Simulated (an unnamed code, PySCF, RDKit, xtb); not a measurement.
# HfH4S3O: which of the isomers drawn lies lowest?, part 2 of 2

A sample of isomers of HfH4S3O is drawn. Aim: find which of them has the lowest free energy at 298.15 K, then its properties. The sample is small against all isomers, and the most stable one of this formula need not be in it. One structure proposed beforehand is put among the starts (marked given), to see whether the search confirms or beats it.

xtb, the unnamed code and PySCF; isolated molecules. The steps go on from the part before.

**12. Density, orbitals and dipole (PBE0/def2-TZVPD)**

The input, input.yaml:

```yaml
crystal:
  periodic: [false, false, false]
  atoms:
    - {symbol: Hf, position_ang: [-0.285842, 0.057710, -0.193758]}
    - {symbol: O, position_ang: [-1.174847, 1.630787, -0.768445]}
    - {symbol: S, position_ang: [-0.169467, 0.069918, 2.251831]}
    - {symbol: S, position_ang: [-1.453315, -1.921121, -1.017163]}
    - {symbol: S, position_ang: [1.999307, -0.111457, -1.053339]}
    - {symbol: H, position_ang: [-1.544609, 2.440478, -1.118465]}
    - {symbol: H, position_ang: [0.893606, -0.770728, 2.236806]}
    - {symbol: H, position_ang: [-1.014799, -2.673485, 0.020830]}
    - {symbol: H, position_ang: [2.335133, 1.112889, -0.577241]}
basis:
  gaussian:
    orbitals: def2-TZVPD
hamiltonian:
  xc: pbe0
output:
  forces: true
  orbitals: {seedname: orbitals}
```

Command:

```sh
$ dft run input.yaml --threads 2 --pin off --max-ram 5220MiB --events-out events.jsonl --progress --plain --runs-dir runs
```

What it wrote, cut to the lines that bear on the results:

```text
Warning: RAYON_NUM_THREADS=2 ignored (pool sized by the plan → 2); use --threads N
Functional definition: PBE0
  name "PBE0"
[...]
1772 factors; their error is unknown
[...]
mean field -35919.39149305 eV, -1320.0132903317 hartree, gradient 3.0e-5 eV, S^2 0.000000; 0 other end points of the search recorded, 0 dependent functions left out
[...]
reference -35919.39156160 eV, -1320.0132928509 hartree; 36, 36 occupied and 221, 221 virtual orbitals, 1772 factors
Total energy: -35919.39156160 eV, -1320.0132928509 hartree
Atom 0 at    -0.285842     0.057710    -0.193758 Å, force     0.022591     0.092098     0.024560 eV/Å
Atom 1 at    -1.174847     1.630787    -0.768445 Å, force    -0.037642     0.029529    -0.011472 eV/Å
Atom 2 at    -0.169467     0.069918     2.251831 Å, force     0.121524    -0.097336     0.009357 eV/Å
Atom 3 at    -1.453315    -1.921121    -1.017163 Å, force     0.027306    -0.120390     0.098468 eV/Å
Atom 4 at     1.999307    -0.111457    -1.053339 Å, force     0.050549     0.169614     0.035471 eV/Å
Atom 5 at    -1.544609     2.440478    -1.118465 Å, force     0.080339    -0.153764     0.060584 eV/Å
Atom 6 at     0.893606    -0.770728     2.236806 Å, force    -0.154454     0.128126    -0.022596 eV/Å
Atom 7 at    -1.014799    -2.673485     0.020830 Å, force    -0.048310     0.132557    -0.134790 eV/Å
Atom 8 at     2.335133     1.112889    -0.577241 Å, force    -0.061902    -0.180434    -0.059581 eV/Å
Dipole moment:    -0.085768     0.412982    -0.041495 e Å
```

Wall time 14 s (2 threads of Arm Neoverse V2, shared host); peak memory 0.98 GiB.

**13. Electronic excitations (TD-PBE0/def2-SVPD)**

An in-house driver calls PySCF's response routines at TD-PBE0/def2-SVPD; it has no typed input.

What it wrote:

```text
coarse grid: 42856 points
cycle   1  E = -1319.0156349222  dE = -1.220e+01  |g| = 1.336e+00  |ddm| = 8.247e+00
cycle   2  E = -1318.3542056703  dE =  6.614e-01  |g| = 2.000e+00  |ddm| = 3.782e+00
cycle   3  E = -1319.4923968066  dE = -1.138e+00  |g| = 3.261e-01  |ddm| = 2.348e+00
cycle   4  E = -1319.4958363497  dE = -3.440e-03  |g| = 3.001e-01  |ddm| = 5.890e-01
cycle   5  E = -1319.5170254573  dE = -2.119e-02  |g| = 3.281e-02  |ddm| = 2.813e-01
cycle   6  E = -1319.5173312281  dE = -3.058e-04  |g| = 8.447e-03  |ddm| = 6.232e-02
cycle   7  E = -1319.5173540890  dE = -2.286e-05  |g| = 1.521e-03  |ddm| = 1.506e-02
cycle   8  E = -1319.5173547794  dE = -6.904e-07  |g| = 5.198e-04  |ddm| = 2.905e-03
final grid: 83312 points
cycle   9  E = -1319.5173339013  dE =  4.454e-08  |g| = 7.462e-04  |ddm| = 3.406e-03
cycle  10  E = -1319.5173335798  dE =  3.215e-07  |g| = 1.250e-03  |ddm| = 2.749e-03
cycle  11  E = -1319.5173340770  dE = -4.972e-07  |g| = 1.257e-04  |ddm| = 1.715e-03
cycle  12  E = -1319.5173340818  dE = -4.759e-09  |g| = 2.214e-05  |ddm| = 1.879e-04
cycle  13  E = -1319.5173340819  dE = -1.135e-10  |g| = 8.219e-06  |ddm| = 2.955e-05
converged SCF energy = -1319.5173340819

Static polarisability (au): isotropic 112.530, principal 99.782 116.875 120.935

Singlet excitations
state   eV       nm        f      main configurations
  1   4.6042    269.3   0.01310   H->L 0.88, H-1->L 0.09
  2   4.8602    255.1   0.01954   H->L+1 0.66, H-1->L 0.17
  3   5.0178    247.1   0.01902   H-2->L 0.34, H-1->L 0.28, H-1->L+1 0.13
  4   5.1110    242.6   0.01925   H-1->L+1 0.57, H-1->L 0.20, H->L+1 0.15
  5   5.2718    235.2   0.05303   H-2->L 0.45, H-1->L 0.20, H-1->L+1 0.15
  6   5.3849    230.2   0.00422   H-2->L+1 0.48, H->L+2 0.31
  7   5.4687    226.7   0.00337   H->L+2 0.42, H-2->L+1 0.26, H-4->L 0.09
  8   5.4847    226.1   0.00011   H-3->L 0.46, H-4->L 0.35, H->L+2 0.08

Triplet excitations (Tamm-Dancoff, eV): 4.3236 4.4436 4.5447
```

The roots found:

```tsv
excited state	energy (eV)	strength
1	4.604	0.0131
2	4.860	0.0195
3	5.018	0.0190
4	5.111	0.0192
5	5.272	0.0530
6	5.385	0.0042
7	5.469	0.0034
8	5.485	0.0001
```

**14. The cation at the same geometry (PBE0/def2-TZVPD)**

input.yaml, as its differences from that of step 12:

```diff
@@ -13,8 +13,5 @@
 basis:
-  gaussian:
-    orbitals: def2-TZVPD
-hamiltonian:
-  xc: pbe0
-output:
-  forces: true
-  orbitals: {seedname: orbitals}
+  gaussian: {orbitals: def2-TZVPD}
+total_charge: 1
+magnetization: {spin_polarized: true, initial_magnetization: 1}
+hamiltonian: {xc: pbe0}
```

Command:

```sh
$ dft run input.yaml --threads 2 --pin off --max-ram 5220MiB --events-out events.jsonl --progress --plain --runs-dir runs
```

What it wrote:

```text
Warning: RAYON_NUM_THREADS=2 ignored (pool sized by the plan → 2); use --threads N
Functional definition: PBE0
  name "PBE0"
  parameter a = 0.25
  parameter kappa = 0.804
  parameter beta = 0.06672455060314922
  exchange = (1 - a)*pbe_x(kappa = kappa, mu = beta*pi^2/3) + a*exact_x
  correlation = pbe_c(beta = beta)
1772 factors; their error is unknown
mean field evaluation 1: about -35898.9736 eV, gradient 5.7e1 eV
mean field evaluation 2: about -35815.7282 eV, gradient 1.3e2 eV
mean field evaluation 4: about -35909.8552 eV, gradient 7.1e0 eV
mean field evaluation 8: about -35910.0898 eV, gradient 2.9e-1 eV
mean field evaluation 16: about -35910.1830 eV, gradient 1.6e-2 eV
mean field evaluation 32: about -35909.5394 eV, gradient 6.5e0 eV
mean field -35910.18295849 eV, -1319.6748829281 hartree, gradient 2.7e-5 eV, S^2 0.769712; 7 other end points of the search recorded, 0 dependent functions left out
reference -35910.18301584 eV, -1319.6748850359 hartree; 36, 35 occupied and 221, 222 virtual orbitals, 1772 factors
Total energy: -35910.18301584 eV, -1319.6748850359 hartree
```

Wall time 41 s (2 threads of Arm Neoverse V2, shared host); peak memory 1.3 GiB.

Difference from the parent: 9.21 eV.

**15. The anion at the same geometry (PBE0/def2-TZVPD)**

The input, input.yaml:

```yaml
crystal:
  periodic: [false, false, false]
  atoms:
    - symbol: Hf
      position_ang: [-0.285842, 0.057710, -0.193758]
    - symbol: O
      position_ang: [-1.174847, 1.630787, -0.768445]
    - symbol: S
      position_ang: [-0.169467, 0.069918, 2.251831]
    - symbol: S
      position_ang: [-1.453315, -1.921121, -1.017163]
    - symbol: S
      position_ang: [1.999307, -0.111457, -1.053339]
    - symbol: H
      position_ang: [-1.544609, 2.440478, -1.118465]
    - symbol: H
      position_ang: [0.893606, -0.770728, 2.236806]
    - symbol: H
      position_ang: [-1.014799, -2.673485, 0.020830]
    - symbol: H
      position_ang: [2.335133, 1.112889, -0.577241]
basis:
  gaussian:
    orbitals: def2-TZVPD
scf:
  lower_state_search: off
magnetization:
  spin_polarized: true
  initial_magnetization: 1
total_charge: -1
hamiltonian:
  xc: pbe0
```

Command:

```sh
$ dft run input.yaml --threads 2 --pin off --max-ram 5220MiB --events-out events.jsonl --progress --plain --runs-dir runs
```

What it wrote, cut to the lines that bear on the results:

```text
Warning: RAYON_NUM_THREADS=2 ignored (pool sized by the plan → 2); use --threads N
Functional definition: PBE0
  name "PBE0"
[...]
1772 factors; their error is unknown
[...]
mean field -35919.44349125 eV, -1320.0152012302 hartree, gradient 3.0e-6 eV, S^2 0.753730; 0 other end points of the search recorded, 0 dependent functions left out
reference -35919.44354025 eV, -1320.0152030311 hartree; 37, 36 occupied and 220, 221 virtual orbitals, 1772 factors
Total energy: -35919.44354025 eV, -1320.0152030311 hartree
Checks for a lower state left out: stability, starts, cluster_reference, orbital_swaps, neighbouring_geometries, increment
```

It took 21 s on 2 threads of Arm Neoverse V2, shared host; peak memory 1 GiB.

Parent less the species with the added electron: 0.05 eV.

**16. The triplet at the same geometry (PBE0/def2-TZVPD)**

The input, input.yaml:

```yaml
crystal:
  periodic: [false, false, false]
  atoms:
    - {symbol: Hf, position_ang: [-0.285842, 0.057710, -0.193758]}
    - {symbol: O, position_ang: [-1.174847, 1.630787, -0.768445]}
    - {symbol: S, position_ang: [-0.169467, 0.069918, 2.251831]}
    - {symbol: S, position_ang: [-1.453315, -1.921121, -1.017163]}
    - {symbol: S, position_ang: [1.999307, -0.111457, -1.053339]}
    - {symbol: H, position_ang: [-1.544609, 2.440478, -1.118465]}
    - {symbol: H, position_ang: [0.893606, -0.770728, 2.236806]}
    - {symbol: H, position_ang: [-1.014799, -2.673485, 0.020830]}
    - {symbol: H, position_ang: [2.335133, 1.112889, -0.577241]}
basis:
  gaussian:
    orbitals: def2-TZVPD
magnetization:
  spin_polarized: true
  initial_magnetization: 2
hamiltonian:
  xc: pbe0
```

Command:

```sh
$ dft run input.yaml --threads 2 --pin off --max-ram 5220MiB --events-out events.jsonl --progress --plain --runs-dir runs
```

What it wrote:

```text
Warning: RAYON_NUM_THREADS=2 ignored (pool sized by the plan → 2); use --threads N
Functional definition: PBE0
  name "PBE0"
  parameter a = 0.25
  parameter kappa = 0.804
  parameter beta = 0.06672455060314922
  exchange = (1 - a)*pbe_x(kappa = kappa, mu = beta*pi^2/3) + a*exact_x
  correlation = pbe_c(beta = beta)
1772 factors; their error is unknown
mean field evaluation 1: about -35908.1028 eV, gradient 4.4e1 eV
mean field evaluation 2: about -35864.4212 eV, gradient 1.0e2 eV
mean field evaluation 4: about -35914.2000 eV, gradient 1.0e1 eV
mean field evaluation 8: about -35914.8984 eV, gradient 7.0e-1 eV
mean field evaluation 16: about -35915.0069 eV, gradient 9.4e-2 eV
mean field evaluation 32: about -35915.0101 eV, gradient 7.5e-6 eV
mean field evaluation 64: about -35914.7981 eV, gradient 1.1e-1 eV
mean field -35915.01007554 eV, -1319.8522762078 hartree, gradient 7.5e-6 eV, S^2 2.009199; 7 other end points of the search recorded, 0 dependent functions left out
reference -35915.01014883 eV, -1319.8522789014 hartree; 37, 35 occupied and 220, 222 virtual orbitals, 1772 factors
Total energy: -35915.01014883 eV, -1319.8522789014 hartree
```

It took 98 s on 2 threads of Arm Neoverse V2, shared host; peak memory 1.7 GiB.

It lies 4.38 eV above the singlet.

**17. What came out**

This closing draws on all 2 parts.

```
                                           quantity                                                                   value
                             lowest structure found                                     [OH][Hf]([SH])([SH])[SH] ‡, singlet
                                             funnel  10 starts, 4 minima at GFN2-xTB, 5 screening runs, 3 relaxed, 1 ranked
                    dipole moment (PBE0/def2-TZVPD)                                                                  2.04 D
                      HOMO energy (PBE0/def2-TZVPD)                                                                -7.52 eV
                      LUMO energy (PBE0/def2-TZVPD)                                                                -1.55 eV
                    HOMO–LUMO gap (PBE0/def2-TZVPD)                                                                 5.96 eV
              lowest excitation (TD-PBE0/def2-SVPD)                                                     4.60 eV (f = 0.013)
       strongest of the states computed, same level                                                     5.27 eV (f = 0.053)
lowest triplet excitation, same level, Tamm-Dancoff                                                                 4.32 eV
                         vertical ionisation energy                                                                 9.21 eV
                         vertical electron affinity                                                                 0.05 eV
                      vertical triplet less singlet                                                                +4.38 eV
```

`[OH][Hf]([SH])([SH])[SH]` ‡ comes out lowest. Only this structure reached the final ranking, so no rival was compared at the last level. Spin-orbit coupling, which matters for elements this heavy, is left out. The structure proposed beforehand is the winner. Lowest found is not proven lowest: the search is finite, and each finalist counts with one conformer. Only 1 drawn pattern was tried, so whole families of isomers are missing, and the result ranks this sample alone.

‡ marks the bonded skeleton alone, with all bonds drawn single: no Lewis structure was assigned that passes a check against the bond lengths.
